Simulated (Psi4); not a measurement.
# CH5GaO2 (SMILES [CH3][Ga]([OH])[OH]): CAM-B3LYP/cc-pVDZ

Aim: the energy change on altering one bond length of CH5GaO2 at CAM-B3LYP/cc-pVDZ, from 2 runs. Input form: a Python script.

The calculation is run with Psi4 1.11.

**1. The molecule**

CH5GaO2 has 9 atoms, charge 0, and is taken as a singlet. SMILES: `[CH3][Ga]([OH])[OH]`. The coordinates come from a PBE0-D4/def2-TZVP relaxation. This is one conformer, not always the lowest.

Bond lengths: C1–Ga2 1.941 Å, Ga2–O3 1.791 Å, Ga2–O4 1.791 Å, C1–H5 1.090 Å, C1–H6 1.091 Å, C1–H7 1.091 Å, O3–H8 0.959 Å, O4–H9 0.959 Å. Some angles: C1–Ga2–O3 121.3°, C1–Ga2–O4 121.2°, O3–Ga2–O4 117.5°, Ga2–C1–H5 110.5°, Ga2–C1–H6 109.9°, Ga2–C1–H7 110.2°, Ga2–O3–H8 115.4°, Ga2–O4–H9 115.3°, H5–C1–H6 108.9°, H5–C1–H7 109.4°.

**2. The energy at CAM-B3LYP/cc-pVDZ**

ch5gao2.xyz

```xyz
9
CH5GaO2
C      0.139500     0.740600    -1.385600
Ga    -0.022300    -0.180400     0.314900
O      0.237900    -1.947500     0.443200
O     -0.435700     0.706800     1.814800
H      0.259800     0.024500    -2.197900
H      1.005300     1.404900    -1.368100
H     -0.746600     1.349900    -1.568800
H      0.141200    -2.314500     1.323600
H     -0.490700     0.169600     2.607000
```

ch5gao2.py

```python
import psi4

psi4.set_memory(1600000000)
psi4.set_num_threads(1)
psi4.set_output_file('output.dat', False)

with open('ch5gao2.xyz') as f:
    atoms = ''.join(f.readlines()[2:])
geom = psi4.geometry('0 1\n' + atoms + 'symmetry c1')

options = {'reference': 'rks', 'puream': True, 'e_convergence': 1e-09, 'd_convergence': 1e-08, 'scf_type': 'pk', 'dft_radial_points': 99, 'dft_spherical_points': 590}
psi4.set_options(options)

E, wfn = psi4.energy("cam-b3lyp/cc-pVDZ", molecule=geom, return_wfn=True)
print(f'cam-b3lyp/cc-pVDZ energy: {E:.10f} Eh')
```

Command:

```sh
$ python ch5gao2.py
```

output.dat:

```text
[...]
  Running in c1 symmetry.
[...]
  Nuclear repulsion =  287.743780181499119
[...]
  Multiplicity = 1
[...]
  Nalpha       = 29
  Nbeta        = 29
[...]
    Number of basis functions: 94
[...]
   @RKS iter   1: -2115.82267736794120   -3.75448e+00   1.21101e-02 ADIIS/DIIS
[...]
   @RKS iter  12: -2116.49403366959632   -1.81899e-12   1.30626e-09 DIIS
[...]
    Orbital Energies [Eh]
    ---------------------
    Doubly Occupied:
       1A   -372.654574     2A    -46.011215     3A    -40.768674
       4A    -40.764374     5A    -40.764109     6A    -19.193276
       7A    -19.193050     8A    -10.252554     9A     -5.585616
      10A     -3.875431    11A     -3.867104    12A     -3.865225
      13A     -1.050454    14A     -1.044546    15A     -0.920852
      16A     -0.919750    17A     -0.918140    18A     -0.915068
      19A     -0.902975    20A     -0.766912    21A     -0.559550
      22A     -0.531881    23A     -0.468976    24A     -0.465282
      25A     -0.435066    26A     -0.379857    27A     -0.374852
      28A     -0.362329    29A     -0.353951
[...]
  @RKS Final Energy: -2116.49403366959632
   => Energetics <=
    Nuclear Repulsion Energy =            287.7437801814991190
    One-Electron Energy =               -3519.4169384171750607
    Two-Electron Energy =                1191.7246590205991197
    DFT Exchange-Correlation Energy =     -76.5455344545193981
    Empirical Dispersion Energy =           0.0000000000000000
    VV10 Nonlocal Energy =                  0.0000000000000000
    Total Energy =                      -2116.4940336695963197
[...]
 Multipole Moments:
 ------------------------------------------------------------------------------------
     Multipole            Electronic (a.u.)      Nuclear  (a.u.)        Total (a.u.)
 ------------------------------------------------------------------------------------
 L = 1.  Multiply by 2.5417464519 to convert [e a0] to [Debye]
 Dipole X            :         -0.2785917            0.2586837           -0.0199080
 Dipole Y            :         -1.5547588            1.4130302           -0.1417286
 Dipole Z            :          2.8290463           -2.5527135            0.2763327
 Magnitude           :                                                    0.3111962
[...]
```

On the terminal:

```text
cam-b3lyp/cc-pVDZ energy: -2116.4940336696 Eh
```

Run time: 36 s. Hardware: 1 thread of Intel Xeon 6975P-C (Granite Rapids), shared host; peak memory 1.2 GiB.

**3. The distorted shape at the same level**

ch5gao2.xyz

```xyz
9
CH5GaO2
C      0.121452     0.848032    -1.263735
Ga    -0.040348    -0.072968     0.436765
O      0.219852    -1.840068     0.565065
O     -0.453748     0.814232     1.936665
H      0.259800     0.024500    -2.197900
H      0.987252     1.512332    -1.246235
H     -0.764648     1.457332    -1.446935
H      0.123152    -2.207068     1.445465
H     -0.508748     0.277032     2.728865
```

calc.py

```python
import psi4

psi4.set_memory(1600000000)
psi4.set_num_threads(1)
psi4.set_output_file('psi4.out', False)

with open('ch5gao2.xyz') as f:
    atoms = ''.join(f.readlines()[2:])
m = psi4.geometry('0 1\n' + atoms + 'symmetry c1')

options = {'basis': 'cc-pVDZ', 'puream': True, 'e_convergence': 1e-09, 'd_convergence': 1e-08, 'scf_type': 'pk', 'dft_radial_points': 99, 'dft_spherical_points': 590}
psi4.set_options(options)

e = psi4.energy("cam-b3lyp", molecule=m)
print(f'total energy {e:.8f} hartree = {e * 27.211386:.5f} eV')
```

Command:

```sh
$ python calc.py
```

psi4.out:

```text
[...]
  Running in c1 symmetry.
[...]
  Nuclear repulsion =  286.985091811942880
[...]
  Multiplicity = 1
[...]
  Nalpha       = 29
  Nbeta        = 29
[...]
    Number of basis functions: 94
[...]
   @RKS iter   1: -2115.80242944246083   -3.79566e+00   1.21283e-02 ADIIS/DIIS
[...]
   @RKS iter  12: -2116.48271837478933   -4.54747e-13   2.15189e-09 DIIS
[...]
    Orbital Energies [Eh]
    ---------------------
    Doubly Occupied:
       1A   -372.655432     2A    -46.012037     3A    -40.769504
       4A    -40.765196     5A    -40.764935     6A    -19.193849
       7A    -19.193369     8A    -10.266687     9A     -5.586437
      10A     -3.876264    11A     -3.867911    12A     -3.866055
      13A     -1.050895    14A     -1.044985    15A     -0.921562
      16A     -0.920553    17A     -0.918965    18A     -0.915827
      19A     -0.903707    20A     -0.755892    21A     -0.559430
      22A     -0.531618    23A     -0.470346    24A     -0.443385
      25A     -0.435325    26A     -0.380268    27A     -0.374262
      28A     -0.362653    29A     -0.354338
[...]
  @RKS Final Energy: -2116.48271837478933
   => Energetics <=
    Nuclear Repulsion Energy =            286.9850918119428798
    One-Electron Energy =               -3517.9108008476846408
    Two-Electron Energy =                1190.9491772418307391
    DFT Exchange-Correlation Energy =     -76.5061865808781931
    Empirical Dispersion Energy =           0.0000000000000000
    VV10 Nonlocal Energy =                  0.0000000000000000
    Total Energy =                      -2116.4827183747893287
[...]
 Multipole Moments:
 ------------------------------------------------------------------------------------
     Multipole            Electronic (a.u.)      Nuclear  (a.u.)        Total (a.u.)
 ------------------------------------------------------------------------------------
 L = 1.  Multiply by 2.5417464519 to convert [e a0] to [Debye]
 Dipole X            :         -0.3001233            0.2758879           -0.0242354
 Dipole Y            :         -1.4365608            1.3106208           -0.1259400
 Dipole Z            :          2.9745263           -2.6688811            0.3056451
 Magnitude           :                                                    0.3314622
[...]
```

Standard output:

```text
total energy -2116.48271837 hartree = -57592.42821 eV
```

It took 38 s on 1 thread of Intel Xeon 6975P-C (Granite Rapids), shared host; peak memory 1.2 GiB.

**4. Summary of results**

Level: CAM-B3LYP/cc-pVDZ.

| quantity | value |
| --- | --- |
| first shape: total energy | -2116.49403 Eh |
| first shape: dipole moment | 0.79 D |
| first shape: HOMO energy | -9.63 eV |
| first shape: LUMO energy | 1.09 eV |
| first shape: HOMO–LUMO gap | 10.72 eV |
| distorted shape: total energy | -2116.48272 Eh |
| distorted shape: dipole moment | 0.84 D |
| distorted shape: HOMO energy | -9.64 eV |
| distorted shape: LUMO energy | 1.04 eV |
| distorted shape: HOMO–LUMO gap | 10.69 eV |
| energy change with the C1–H5 bond stretched from 1.090 to 1.253 Å | 0.308 eV |

In words: With the C1–H5 bond stretched from 1.090 to 1.253 Å the energy rises by 0.31 eV (29.7 kJ/mol). The first shape isn't relaxed at this level, so the change isn't measured from a minimum.
